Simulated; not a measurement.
# HfWC2: one candidate of a structure search, part 2 of 2

Where does this trial cell of HfWC2 go when cell and atoms are let free?

DFT PBE, scalar-relativistic, plane waves, PAW.

### 4 Final relaxation

The end of the coarse run is made exact in the group found at a tolerance of 0.06 Å and reduced to its primitive cell.

Contents of input.yaml:

```yaml
crystal:
  lattice:
    - [1.6383975159, 0.9459292468, 5.8364892474]
    - [-1.6383975159, 0.9459292468, 5.8364892474]
    - [0.0, -1.8918584936, 5.8364892474]
  atoms:
    - { symbol: Hf, position: [0.4818065488, 0.4818065488, 0.4818065488] }
    - { symbol: W, position: [0.6466222175, 0.6466222175, 0.6466222175] }
    - { symbol: C, position: [0.9271394031, 0.9271394031, 0.9271394031] }
    - { symbol: C, position: [0.7590932906, 0.7590932906, 0.7590932906] }
basis:
  ecutwfc: 420
kpoints:
  mp_grid: { grid: [18, 18, 18] }
hamiltonian:
  xc: pbe
scf:
  occupations: { method: gaussian, width: 0.1 }
output:
  forces: true
  stress: true
  eigenvalues: true
relax:
  adjacent_minimum: "off"
  f_tol: 0.01
  max_steps: 80
  cell: { stress_tol: 0.05 }
```

Started as:

```console
$ dft run input.yaml --threads 1 --pin off --max-ram 2560MiB --backend cpu --events-out ev --progress --plain --runs-dir out
```

Output:

```text
Warning: RAYON_NUM_THREADS=1 ignored (pool sized by the plan → 1); use --threads N
basis.fft_grid_basis auto: the FFT boxes are laid along the combinations [[1, 0, -1], [0, 1, -1], [0, 0, 1]] of the cell's own vectors, 3.277, 3.277 and 6.135 Å long. The dense box has 24×24×45 points. Along the cell's own vectors, as sized, it would have 45×45×45, 3.52 times as many. Of the 6 symmetry operations that the crystal satisfies within crystal.symmetry.tolerance (time reversal apart; of a slab, those that keep its plane) the dense box along the cell's own vectors carries 6, and the one as laid loses 4 of those. basis.fft_grid_basis: typed keeps the cell's own vectors: state it where this run's energies or levels are differenced outside the engine with another run's, or held beside a run that keeps those vectors.
[... 10 set-up lines as earlier in the session ...]
Crystal: 4 atoms, lattice volume = 54.273 Å³
Basis set: ecut = 420 eV, 1087 PW (Γ), FFT grids on a1−a3, a2−a3, a3, exchange–correlation on 48×48×90 points (8 copies of the dense FFT grid, shifted against one another)
Bands: 29, of which v1, the nominal top of the filled ones, is band 24 counted from 1 (23 counted from 0)
[... 1 set-up line as earlier in the session ...]
Space group: R3m (ITA 160), of the structure as read, at distance tolerance 3.8e-5 Å
k-points: 580 of 5832 (time reversal used)
[... 10 set-up lines as earlier in the session ...]
SCF iter   1: F=—  HF=-26607.142880 eV  |F-HF|=—  |Δ(HF+E_count)|=         —  Δρ=8.81e-3  dr2=5.37e-2  ethr=1.77e-3  ⟨swp⟩=5.1  Hψ=71497  notcnv=0
preconditioner: auto → Kerker (q_TF=auto, 2.673 Å⁻¹)  [metal: Δε(μ)=0.013 eV  Ē_g=13.831 eV  σ=0.100 eV  W_gap=0.07  n_scr=22 (ndim 8)  ℏωp=31.1 eV  f_vac=0.000  D(μ)=1.19/eV (n_scr^D=2)]
SCF iter   2: F=—  HF=-26607.135961 eV  |F-HF|=—  |Δ(HF+E_count)|=   6.92e-3  Δρ=4.61e-3  dr2=1.79e-2  ethr=1.12e-4  ⟨swp⟩=1.0  Hψ=21460  notcnv=0
SCF iter   3: F=—  HF=-26607.134022 eV  |F-HF|=—  |Δ(HF+E_count)|=   1.94e-3  Δρ=1.73e-3  dr2=2.85e-3  ethr=3.73e-5  ⟨swp⟩=1.8  Hψ=23821  notcnv=0
SCF iter   4: F=—  HF=-26607.133726 eV  |F-HF|=—  |Δ(HF+E_count)|=   2.96e-4  Δρ=6.92e-4  dr2=3.51e-4  ethr=5.93e-6  ⟨swp⟩=2.0  Hψ=26019  notcnv=0
SCF iter   5: F=—  HF=-26607.133527 eV  |F-HF|=—  |Δ(HF+E_count)|=   1.99e-4  Δρ=3.60e-4  dr2=1.09e-4  ethr=7.31e-7  ⟨swp⟩=2.0  Hψ=29820  notcnv=0
SCF iter   6: F=—  HF=-26607.133510 eV  |F-HF|=—  |Δ(HF+E_count)|=   1.69e-5  Δρ=1.34e-4  dr2=1.26e-5  ethr=2.28e-7  ⟨swp⟩=2.0  Hψ=25439  notcnv=0
SCF iter   7: F=—  HF=-26607.133498 eV  |F-HF|=—  |Δ(HF+E_count)|=   1.22e-5  Δρ=3.02e-5  dr2=1.44e-6  ethr=2.63e-8  ⟨swp⟩=2.0  Hψ=22725  notcnv=0
SCF iter   8: F=—  HF=-26607.133498 eV  |F-HF|=—  |Δ(HF+E_count)|=   1.25e-7  Δρ=1.19e-5  dr2=1.41e-7  ethr=3.00e-9  ⟨swp⟩=2.0  Hψ=20929  notcnv=0
SCF iter   9: F=-26607.133498 eV  HF=-26607.133498 eV  |F-HF|=1.91e-8  |Δ(HF+E_count)|=   1.18e-8  Δρ=3.80e-6  dr2=2.27e-8  ethr=2.08e-10  ⟨swp⟩=6.0  Hψ=62596  notcnv=0
SCF 1 converged in 9 iterations: F = -26607.133498 eV  dr2 = 2.27e-8
relax step   1: F+E_penalty+E_count = -26607.13349780 eV  Δ(F+E_penalty+E_count) = +0.000e0 eV  max|allowed force component| = 7.687e-2 eV/Å  Δτ_max = 0.0000 Å  P = +0.146 GPa  Ω = 54.273 Å³  (9 SCF iters, dr2 threshold 1.00e-7 eV, accepted)
Crystal: 4 atoms, lattice volume = 54.496 Å³
[... 2 set-up lines as earlier in the session ...]
iter 1 solved again at ethr=1.48e-5 eV; its pass at ethr=3.10e-3 eV (dr2=7.08e-3 eV) is discarded
SCF iter   1: F=—  HF=-26607.133958 eV  |F-HF|=—  |Δ(HF+E_count)|=         —  Δρ=2.06e-3  dr2=6.83e-3  ethr=1.48e-5  ⟨swp⟩=1.0  Hψ=71456  notcnv=0
preconditioner: auto → Kerker (q_TF=auto, 2.671 Å⁻¹)  [metal: Δε(μ)=0.010 eV  Ē_g=13.833 eV  σ=0.100 eV  W_gap=0.06  n_scr=22 (ndim 8)  ℏωp=31.0 eV  f_vac=0.000  D(μ)=1.24/eV (n_scr^D=2)]
SCF iter   2: F=—  HF=-26607.133145 eV  |F-HF|=—  |Δ(HF+E_count)|=   8.13e-4  Δρ=9.49e-4  dr2=1.47e-3  ethr=1.42e-5  ⟨swp⟩=1.4  Hψ=17158  notcnv=0
SCF iter   3: F=—  HF=-26607.132877 eV  |F-HF|=—  |Δ(HF+E_count)|=   2.69e-4  Δρ=3.33e-4  dr2=2.57e-4  ethr=3.05e-6  ⟨swp⟩=2.3  Hψ=26437  notcnv=0
SCF iter   4: F=—  HF=-26607.132818 eV  |F-HF|=—  |Δ(HF+E_count)|=   5.84e-5  Δρ=1.54e-4  dr2=2.80e-5  ethr=5.35e-7  ⟨swp⟩=2.0  Hψ=25954  notcnv=0
SCF iter   5: F=—  HF=-26607.132807 eV  |F-HF|=—  |Δ(HF+E_count)|=   1.17e-5  Δρ=9.03e-5  dr2=6.59e-6  ethr=5.83e-8  ⟨swp⟩=2.0  Hψ=27537  notcnv=0
SCF iter   6: F=—  HF=-26607.132805 eV  |F-HF|=—  |Δ(HF+E_count)|=   1.49e-6  Δρ=3.22e-5  dr2=1.05e-6  ethr=1.37e-8  ⟨swp⟩=2.0  Hψ=25934  notcnv=0
SCF iter   7: F=-26607.132805 eV  HF=-26607.132805 eV  |F-HF|=2.89e-8  |Δ(HF+E_count)|=   6.85e-8  Δρ=9.06e-6  dr2=8.64e-8  ethr=7.69e-10  ⟨swp⟩=5.9  Hψ=71966  notcnv=0
SCF 2 converged in 7 iterations: F = -26607.132805 eV  dr2 = 8.64e-8
relax step   2: F+E_penalty+E_count = -26607.13280514 eV  Δ(F+E_penalty+E_count) = +6.927e-4 eV  max|allowed force component| = 1.263e-1 eV/Å  Δτ_max = 0.0094 Å  P = -0.372 GPa  Ω = 54.496 Å³  energy of the carried Pulay correction = -3.542e-4 eV  (7 SCF iters, dr2 threshold 3.69e-7 eV, rejected (line search))
Crystal: 4 atoms, lattice volume = 54.383 Å³
iter 1 solved again at ethr=3.50e-6 eV; its pass at ethr=3.10e-3 eV (dr2=1.68e-3 eV) is discarded
SCF iter   1: F=—  HF=-26607.133918 eV  |F-HF|=—  |Δ(HF+E_count)|=         —  Δρ=1.07e-3  dr2=1.66e-3  ethr=3.50e-6  ⟨swp⟩=2.1  Hψ=83490  notcnv=0
preconditioner: auto → Kerker (q_TF=auto, 2.672 Å⁻¹)  [metal: Δε(μ)=0.002 eV  Ē_g=13.846 eV  σ=0.100 eV  W_gap=0.01  n_scr=22 (ndim 8)  ℏωp=31.0 eV  f_vac=0.000  D(μ)=1.23/eV (n_scr^D=2)]
SCF iter   2: F=—  HF=-26607.133721 eV  |F-HF|=—  |Δ(HF+E_count)|=   1.97e-4  Δρ=4.91e-4  dr2=3.12e-4  ethr=3.45e-6  ⟨swp⟩=1.5  Hψ=17392  notcnv=0
SCF iter   3: F=—  HF=-26607.133656 eV  |F-HF|=—  |Δ(HF+E_count)|=   6.58e-5  Δρ=2.04e-4  dr2=8.34e-5  ethr=6.51e-7  ⟨swp⟩=2.5  Hψ=24290  notcnv=0
SCF iter   4: F=—  HF=-26607.133630 eV  |F-HF|=—  |Δ(HF+E_count)|=   2.52e-5  Δρ=7.91e-5  dr2=6.54e-6  ethr=1.74e-7  ⟨swp⟩=2.0  Hψ=25769  notcnv=0
SCF iter   5: F=—  HF=-26607.133625 eV  |F-HF|=—  |Δ(HF+E_count)|=   5.28e-6  Δρ=4.92e-5  dr2=1.52e-6  ethr=1.36e-8  ⟨swp⟩=2.0  Hψ=27229  notcnv=0
SCF iter   6: F=—  HF=-26607.133622 eV  |F-HF|=—  |Δ(HF+E_count)|=   3.04e-6  Δρ=1.62e-5  dr2=2.35e-7  ethr=3.16e-9  ⟨swp⟩=2.0  Hψ=25858  notcnv=0
SCF iter   7: F=—  HF=-26607.133622 eV  |F-HF|=—  |Δ(HF+E_count)|=   1.20e-8  Δρ=4.55e-6  dr2=2.96e-8  ethr=4.90e-10  ⟨swp⟩=2.0  Hψ=20619  notcnv=0
SCF iter   8: F=—  HF=-26607.133622 eV  |F-HF|=—  |Δ(HF+E_count)|=   2.45e-9  Δρ=1.85e-6  dr2=2.43e-9  ethr=6.17e-11  ⟨swp⟩=2.6  Hψ=27957  notcnv=0
SCF iter   9: F=—  HF=-26607.133622 eV  |F-HF|=—  |Δ(HF+E_count)|=  6.55e-11  Δρ=5.99e-7  dr2=3.71e-10  ethr=5.06e-12  ⟨swp⟩=2.0  Hψ=21891  notcnv=0
SCF iter  10: F=-26607.133622 eV  HF=-26607.133622 eV  |F-HF|=1.09e-11  |Δ(HF+E_count)|=  3.64e-12  Δρ=1.97e-7  dr2=2.85e-11  ethr=1.00e-12  ⟨swp⟩=3.2  Hψ=73535  notcnv=0
SCF 3 converged in 10 iterations: F = -26607.133622 eV  dr2 = 2.85e-11
relax step   3: F+E_penalty+E_count = -26607.13362202 eV  Δ(F+E_penalty+E_count) = -1.242e-4 eV  max|allowed force component| = 2.468e-2 eV/Å  Δτ_max = 0.0048 Å  P = -0.061 GPa  Ω = 54.383 Å³  energy of the carried Pulay correction = -1.741e-4 eV  (10 SCF iters, accepted)
Crystal: 4 atoms, lattice volume = 54.377 Å³
iter 1 solved again at ethr=3.78e-8 eV; its pass at ethr=3.10e-3 eV (dr2=1.81e-5 eV) is discarded
SCF iter   1: F=—  HF=-26607.133666 eV  |F-HF|=—  |Δ(HF+E_count)|=         —  Δρ=1.38e-4  dr2=1.86e-5  ethr=3.78e-8  ⟨swp⟩=2.0  Hψ=83848  notcnv=0
preconditioner: auto → Kerker (q_TF=auto, 2.672 Å⁻¹)  [metal: Δε(μ)=0.003 eV  Ē_g=13.843 eV  σ=0.100 eV  W_gap=0.02  n_scr=22 (ndim 8)  ℏωp=31.0 eV  f_vac=0.000  D(μ)=1.23/eV (n_scr^D=2)]
SCF iter   2: F=—  HF=-26607.133653 eV  |F-HF|=—  |Δ(HF+E_count)|=   1.30e-5  Δρ=7.52e-5  dr2=5.63e-6  ethr=3.78e-8  ⟨swp⟩=1.0  Hψ=16823  notcnv=0
SCF iter   3: F=—  HF=-26607.133651 eV  |F-HF|=—  |Δ(HF+E_count)|=   1.46e-6  Δρ=2.83e-5  dr2=1.09e-6  ethr=1.17e-8  ⟨swp⟩=2.4  Hψ=24453  notcnv=0
SCF iter   4: F=—  HF=-26607.133651 eV  |F-HF|=—  |Δ(HF+E_count)|=   2.49e-7  Δρ=1.13e-5  dr2=1.53e-7  ethr=2.27e-9  ⟨swp⟩=2.0  Hψ=25750  notcnv=0
SCF iter   5: F=—  HF=-26607.133651 eV  |F-HF|=—  |Δ(HF+E_count)|=   3.26e-8  Δρ=6.06e-6  dr2=3.93e-8  ethr=8.13e-11  ⟨swp⟩=5.0  Hψ=65972  notcnv=0
SCF iter   6: F=-26607.133651 eV  HF=-26607.133651 eV  |F-HF|=2.83e-9  |Δ(HF+E_count)|=   1.10e-8  Δρ=2.79e-6  dr2=6.22e-9  ethr=8.13e-11  ⟨swp⟩=4.1  Hψ=56366  notcnv=0
SCF 4 converged in 6 iterations: F = -26607.133651 eV  dr2 = 6.22e-9
relax step   4: F+E_penalty+E_count = -26607.13365076 eV  Δ(F+E_penalty+E_count) = -2.874e-5 eV  max|allowed force component| = 1.206e-2 eV/Å  Δτ_max = 0.0007 Å  P = -0.018 GPa  Ω = 54.377 Å³  energy of the carried Pulay correction = -1.647e-4 eV  (6 SCF iters, dr2 threshold 3.90e-8 eV, accepted)
iter 1 solved again at ethr=3.00e-9 eV; its pass at ethr=3.10e-3 eV (dr2=1.44e-6 eV) is discarded
SCF iter   1: F=—  HF=-26607.133664 eV  |F-HF|=—  |Δ(HF+E_count)|=         —  Δρ=4.74e-5  dr2=1.41e-6  ethr=3.00e-9  ⟨swp⟩=2.0  Hψ=83867  notcnv=0
preconditioner: auto → Kerker (q_TF=auto, 2.672 Å⁻¹)  [metal: Δε(μ)=0.002 eV  Ē_g=13.842 eV  σ=0.100 eV  W_gap=0.01  n_scr=22 (ndim 8)  ℏωp=31.0 eV  f_vac=0.000  D(μ)=1.22/eV (n_scr^D=2)]
SCF iter   2: F=—  HF=-26607.133654 eV  |F-HF|=—  |Δ(HF+E_count)|=   1.03e-5  Δρ=2.57e-5  dr2=3.50e-7  ethr=2.93e-9  ⟨swp⟩=1.0  Hψ=16841  notcnv=0
SCF iter   3: F=—  HF=-26607.133654 eV  |F-HF|=—  |Δ(HF+E_count)|=   7.95e-8  Δρ=6.64e-6  dr2=5.77e-8  ethr=7.29e-10  ⟨swp⟩=2.5  Hψ=25183  notcnv=0
SCF iter   4: F=—  HF=-26607.133654 eV  |F-HF|=—  |Δ(HF+E_count)|=   1.02e-8  Δρ=3.19e-6  dr2=1.53e-8  ethr=1.20e-10  ⟨swp⟩=2.1  Hψ=28239  notcnv=0
SCF iter   5: F=-26607.133654 eV  HF=-26607.133654 eV  |F-HF|=2.79e-9  |Δ(HF+E_count)|=   3.24e-9  Δρ=1.85e-6  dr2=3.86e-9  ethr=1.90e-11  ⟨swp⟩=4.5  Hψ=59578  notcnv=0
SCF 5 converged in 5 iterations: F = -26607.133654 eV  dr2 = 3.86e-9
relax step   5: F+E_penalty+E_count = -26607.13365375 eV  Δ(F+E_penalty+E_count) = -2.990e-6 eV  max|allowed force component| = 4.678e-3 eV/Å  Δτ_max = 0.0003 Å  P = -0.016 GPa  Ω = 54.377 Å³  energy of the carried Pulay correction = -1.661e-4 eV  (5 SCF iters, dr2 threshold 9.10e-9 eV, accepted)
Initial wavefunctions: pseudopotential atomic-orbital guess (no wavefunctions were taken with the density)
iter 1 solved again at ethr=1.30e-8 eV; its pass at ethr=3.10e-3 eV (dr2=6.25e-6 eV) is discarded
SCF iter   1: F=—  HF=-26607.133829 eV  |F-HF|=—  |Δ(HF+E_count)|=         —  Δρ=2.06e-5  dr2=1.42e-8  ethr=1.30e-8  ⟨swp⟩=3.2  Hψ=119197  notcnv=0
SCF iter   2: F=—  HF=-26607.133817 eV  |F-HF|=—  |Δ(HF+E_count)|=   1.15e-5  Δρ=1.06e-5  dr2=4.97e-9  ethr=2.96e-11  ⟨swp⟩=2.4  Hψ=30981  notcnv=0
SCF iter   3: F=—  HF=-26607.133817 eV  |F-HF|=—  |Δ(HF+E_count)|=   2.44e-7  Δρ=1.89e-6  dr2=1.14e-9  ethr=1.04e-11  ⟨swp⟩=2.2  Hψ=27135  notcnv=0
SCF iter   4: F=—  HF=-26607.133817 eV  |F-HF|=—  |Δ(HF+E_count)|=   5.01e-9  Δρ=6.93e-7  dr2=4.20e-10  ethr=2.37e-12  ⟨swp⟩=2.5  Hψ=29929  notcnv=0
SCF iter   5: F=—  HF=-26607.133817 eV  |F-HF|=—  |Δ(HF+E_count)|=  2.40e-10  Δρ=4.85e-7  dr2=1.45e-10  ethr=1.00e-12  ⟨swp⟩=2.1  Hψ=29151  notcnv=0
SCF iter   6: F=-26607.133817 eV  HF=-26607.133817 eV  |F-HF|=7.28e-12  |Δ(HF+E_count)|=  3.71e-10  Δρ=6.67e-8  dr2=2.14e-12  ethr=1.00e-12  ⟨swp⟩=4.0  Hψ=66504  notcnv=0
SCF 6 converged in 6 iterations: F = -26607.133817 eV  dr2 = 2.14e-12
relax step   6: F+E_penalty+E_count = -26607.13381731 eV  Δ(F+E_penalty+E_count) = -1.636e-4 eV  max|allowed force component| = 4.706e-3 eV/Å  Δτ_max = 0.0000 Å  P = -0.012 GPa  Ω = 54.377 Å³  stress off target by 2.23e-2 GPa  SCF on the basis re-selected at this cell (its energy is not comparable with the rows above)  (6 SCF iters)
basis re-selected at this cell: Δ(F+E_penalty+E_count) = -1.636e-4 eV, ΔP = +0.004 GPa vs the last step (what re-selecting the basis moved, of the pressure what is left beyond the Pulay correction that the steps carried, after the strain that the cell walked since its last selection, with what the two solves' SCF thresholds leave and, on support functions, any second-order correction that the steps lacked; it is no measure of the basis error at this ecutwfc). This SCF's stress stands 2.23e-2 GPa from its target on what of the cell is left free (relax.cell.stress_tol is 5.00e-2 GPa) and its largest allowed force component is 4.71e-3 eV/Å (relax.f_tol is 1.00e-2 eV/Å): within both
SCF converged after 6 iterations
Free energy (F): -26607.133817 eV
Harris-Foulkes:  -26607.133817 eV  (|F-HF|=7.28e-12)
Internal energy: -26607.127697 eV  (E = F + TS)
E sigma→0 (E₀):  -26607.130757 eV
Entropy (-TS):   -0.006121 eV (-1.530 meV/atom)
Fermi energy:    17.139298 eV
--- Per-component energies (eV) ---
  E_band       = -121.022187
  E_kinetic    = 1049.266319
  E_local      = -6927.796472  (includes V_loc(G=0)·N_el)
  E_nonlocal   = -1189.192286
  E_hartree    = 3142.917526
  E_xc         = -662.491220
  E_vxc        = -623.251951  (∫ρ·V_xc dr)
  E_paw        = -15688.272853  (= ΣΔE_a)
  E_vpaw       = 1284.117142  (= ΣTr[D̂ρ^β])
  E_aug_tail   = -0.000053  (compensation charges beyond the density's cutoff)
  E_ewald      = -6331.558658
  E_smearing   = -0.006121  (= −TS)
  E_closure    = -0.000000  (closes the sum)
  Σ components = -26607.133817   (vs F -26607.133817, Δ=0.00e0)
--- Forces (eV/Å), atoms counted from 1 ---
  atom   1  Hf     0.00000000    -0.00000000    -0.00263653
  atom   2  W      0.00000000    -0.00000000    -0.00112676
  atom   3  C     -0.00000000     0.00000000    -0.00094468
  atom   4  C      0.00000000     0.00000000     0.00470591
  max |Σ_I F_I| component: 2.07e-6 eV/Å
--- Stress (GPa, compression-positive) ---
       -0.006313       0.000000      -0.000000
        0.000000      -0.006313       0.000000
       -0.000000       0.000000      -0.022311
  P = ⅓ Tr σ = -0.0116 GPa (-0.116 kbar)
--- Band table (eV; the first three rows and the last of 580) ---
  k-point 0: bands = ["-57.4088", "-44.6471", "-21.7238", "-21.5628", "-21.5628", "-13.4548", "-13.1802", "-13.1802", "4.2629", "5.3358", "5.3934", "5.3990", "5.3990", "5.4357", "5.4357", "5.4648", "6.7452", "11.2834", "12.5072", "13.0139", "13.0139", "14.5432", "14.5432", "17.3267", "17.3267", "19.5076", "19.5261", "19.5261", "21.5659"]
  k-point 1: bands = ["-57.4085", "-44.6463", "-21.7228", "-21.5703", "-21.5646", "-13.4525", "-13.1972", "-13.1840", "4.3168", "5.3404", "5.3943", "5.3993", "5.3998", "5.4352", "5.4355", "5.4631", "6.7652", "11.3128", "12.5337", "12.9569", "13.0461", "14.4549", "14.5691", "17.2754", "17.3176", "19.2360", "19.5397", "19.8340", "21.5620"]
  k-point 2: bands = ["-57.4075", "-44.6438", "-21.7200", "-21.5916", "-21.5698", "-13.4461", "-13.2457", "-13.1950", "4.4717", "5.3530", "5.3970", "5.4008", "5.4023", "5.4348", "5.4350", "5.4582", "6.8194", "11.3922", "12.5695", "12.8524", "13.1361", "14.2384", "14.6394", "17.1082", "17.3069", "18.9277", "19.5838", "20.2846", "21.4541"]
  k-point 579: bands = ["-57.4088", "-44.6472", "-21.7201", "-21.5629", "-21.5629", "-13.4700", "-13.1800", "-13.1800", "5.0013", "5.1221", "5.3988", "5.3988", "5.4000", "5.4364", "5.4364", "5.4648", "6.0138", "11.1671", "13.0475", "13.0475", "13.2186", "14.2738", "14.2738", "17.4788", "17.4788", "18.9054", "20.6178", "20.6178", "21.0481"]
--- Relaxed structure (5 steps of the walk, 4 accepted, 1 SCFs on fresh bases) ---
  F+E_penalty+E_count = -26607.13381731 eV   max|allowed force component| = 4.706e-3 eV/Å   (the final SCF, on the basis selected at the relaxed cell)
  cell:  # Å, volume = 54.3775 Å³
    - [1.639524426695876, 0.9465798690958304, 5.839726697280318]
    - [-1.639524426695876, 0.9465798690958304, 5.839726697280318]
    - [2.6837280824281514e-19, -1.8931597381916607, 5.839726697280318]
  atoms:
    - { symbol: Hf, position: [0.48151354824814185, 0.48151354824814185, 0.48151354824814185] }
    - { symbol: W, position: [0.6466145043695092, 0.6466145043695092, 0.6466145043695092] }
    - { symbol: C, position: [0.9274233610353835, 0.9274233610353835, 0.9274233610353835] }
    - { symbol: C, position: [0.7591100463469658, 0.7591100463469658, 0.7591100463469658] }
```

Run time: 8.3 min. Hardware: 1 thread of Arm Neoverse V2, shared host; peak memory 0.95 GiB.

Relaxation path:

```
step  energy from step 1 (eV/cell)  largest force component (eV/Å)  pressure (GPa)  volume (Å³)
   1                        0.0000                          0.0769            0.15        54.27
   2                        0.0007                          0.1263           -0.37        54.50
   3                       -0.0001                          0.0247           -0.06        54.38
   4                       -0.0002                          0.0121           -0.02        54.38
   5                       -0.0002                          0.0047           -0.02        54.38
   6                       -0.0003                          0.0047           -0.01        54.38
```

Step 1 is the start. Step 6 repeats the geometry before it on a plane-wave basis chosen anew for that cell, so its energy need not be comparable with the rows above. Step 2 was tried and not accepted.

Lengths and angles in the start's conventional setting:

|  | before | after | change |
| --- | --- | --- | --- |
| a (Å) | 3.277 | 3.279 | +0.1 % |
| b (Å) | 3.277 | 3.279 | +0.1 % |
| c (Å) | 17.509 | 17.519 | +0.1 % |
| volume (Å³/atom) | 13.57 | 13.59 | +0.2 % |
| shortest distance (Å) | 1.969 | 1.971 | +0.1 % |
| space group (0.01 Å) | R3m | R3m | same |

Forces and stress were held to the start's 6 operations: a distortion of lower symmetry was not tested.

### 5 Changed: occupations.method methfessel_paxton, occupations.width 0.05, accuracy medium, ecutwfc left out

Contents of input.yaml:

```yaml
crystal:
  lattice:
    - [1.6395244267, 0.9465798691, 5.8397266973]
    - [-1.6395244267, 0.9465798691, 5.8397266973]
    - [0.0, -1.8931597382, 5.8397266973]
  atoms:
    - { symbol: Hf, position: [0.4815135482, 0.4815135482, 0.4815135482] }
    - { symbol: W, position: [0.6466145044, 0.6466145044, 0.6466145044] }
    - { symbol: C, position: [0.927423361, 0.927423361, 0.927423361] }
    - { symbol: C, position: [0.7591100463, 0.7591100463, 0.7591100463] }
kpoints:
  mp_grid: { grid: [18, 18, 18] }
hamiltonian:
  xc: pbe
scf:
  occupations: { method: methfessel_paxton, width: 0.05 }
output:
  forces: true
  eigenvalues: true
  stress: true
accuracy: medium
```

Started as:

```console
$ dft run input.yaml --threads 1 --pin off --max-ram 2560MiB --backend cpu --events-out ev --progress --plain --runs-dir out
```

Output (excerpt; [...] marks lines left out):

```text
Warning: RAYON_NUM_THREADS=1 ignored (pool sized by the plan → 1); use --threads N
[...]
[... 5 set-up lines as earlier in the session ...]
[...]
Crystal: 4 atoms, lattice volume = 54.377 Å³
Basis set: ecut = 420 eV, 1087 PW (Γ), FFT grids on a1−a3, a2−a3, a3, exchange–correlation on 48×48×90 points (8 copies of the dense FFT grid, shifted against one another)
Bands: 29, of which v1, the nominal top of the filled ones, is band 24 counted from 1 (23 counted from 0)
[... 2 set-up lines as earlier in the session ...]
k-points: 580 of 5832 (time reversal used)
[...]
SCF converged after 9 iterations
Stability not checked: this state was not tested for a lower state beside it, because cold or Methfessel-Paxton smearing, or corrected tetrahedra, fill the levels in a way that the test cannot read (fill_not_monotonic; see scf.lower_state_search)
Free energy (F): -26607.130951 eV
[...]
E sigma→0 (E₀):  -26607.130992 eV
Entropy (-TS):   0.000163 eV (0.041 meV/atom)
Fermi energy:    17.143961 eV
[...]
--- Forces (eV/Å), atoms counted from 1 ---
  atom   1  Hf     0.00000000    -0.00000000    -0.00237071
  atom   2  W      0.00000000    -0.00000000    -0.00276851
  atom   3  C     -0.00000000     0.00000000    -0.00241431
  atom   4  C      0.00000000     0.00000000     0.00728626
[...]
--- Stress (GPa, compression-positive) ---
       -0.025623       0.000000       0.000000
        0.000000      -0.025623       0.000000
        0.000000       0.000000      -0.015170
  P = ⅓ Tr σ = -0.0221 GPa (-0.221 kbar)
--- Band table (eV; the first three rows and the last of 580) ---
[...]
```

It took 75 s on 1 thread of Arm Neoverse V2, shared host; peak memory 0.89 GiB.

| run | ending | energy change | pressure (GPa) | gap (eV) | force (eV/Å) | cycles | time |
| --- | --- | --- | --- | --- | --- | --- | --- |
| step 4 | converged | 0 | 0.0 | 0.00 | 0.00 | - | 8.3 min |
| variant | converged | -0.1 meV/atom (σ→0) | 0.0 | 0.00 | 0.01 | 9 | 75 s |

Changing the smearing hardly moves the energy: -0.1 meV/atom.

### 6 Summary of results

What follows sums up all 2 parts. Changes of volume or cell count from the first structure of part 1.

| quantity | value |
| --- | --- |
| symmetry at the end (tolerance 0.05 Å) | space group R3m (No. 160) |
| conventional cell | a = 3.279 Å, b = 3.279 Å, c = 17.519 Å, α = 90.00°, β = 90.00°, γ = 120.00° |
| volume | 13.59 Å³/atom |
| energy over the elements | +0.24 eV/atom |
| gap on the mesh | none (metal) |

The space group R3m (No. 160) is kept, and the volume per atom shrinks by 16.4 % from the first guess. With a positive formation energy it can't be a ground state. No finished test with a distortion of lower symmetry is shown, so the end may be a saddle point. The runs treat Hf, W without spin-orbit coupling. Where forces pass 15 eV/Å atoms stand far too close, the PAW spheres overlap strongly and those numbers are rough.
